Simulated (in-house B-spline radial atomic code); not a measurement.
# Md²⁺: ionisation energy by several methods

An exercise on one series of results from a longer session: the logs are not shown, and one member is left open.

Method: scalar-relativistic (X2C), several functionals, spin-polarised; spherical all-electron atom at the radial basis limit. Code: in-house B-spline radial atomic code version 1.

### Starting point

- element: mendelevium (Z = 101)
- charge: +2
- electrons: 99
- configuration: [Rn] 5f13
- nucleus: Fermi, rms radius 5.892 fm

Outer shells as boxes (Hund's rule):

[Rn] 5f13
```
[Rn] core
5f [↑↓][↑↓][↑↓][↑↓][↑↓][↑↓][↑ ]
```

Where spins are not typed, each open shell is filled with up spins first.

Set-up of the first run:

Settings of the run:

```ini
Z = 101
electrons = 99.0
configuration = [Rn] 5f13
hamiltonian = x2c
method = tpss,tpss
spin_polarised = True
nucleus = fermi
rms_radius = 5.892056891708521
mass_number = 258
atomic_mass = 258.098433634
speed_of_light = 137.035999084
```

Among the steps run: TPSS, a meta-GGA; LDA (VWN5); exchange-only LDA; PBE, a GGA; PW91, a GGA; OLYP, a GGA.

One table of the session follows, with a row left open; its other results are not shown here.

| method | ΔSCF (eV) |
| --- | --- |
| LDA (VWN5) | 27.546 |
| exchange-only LDA | 25.795 |
| PBE | 27.237 |
| PW91 | ? |
| OLYP | 27.470 |
| TPSS | 27.074 |

Q: Estimate the row for PW91 from the others.

As computed: ΔSCF (eV): 27.320. In the column «ΔSCF (eV)» it lies between PBE (27.237) and OLYP (27.470).

To keep in mind: Meta-GGA runs start from a PBE run whose iterations are not counted.

Run times: 6 timed runs behind this needed 0.7 to 1.4 s of wall time each (median 0.76 s), on one thread (processor not recorded).
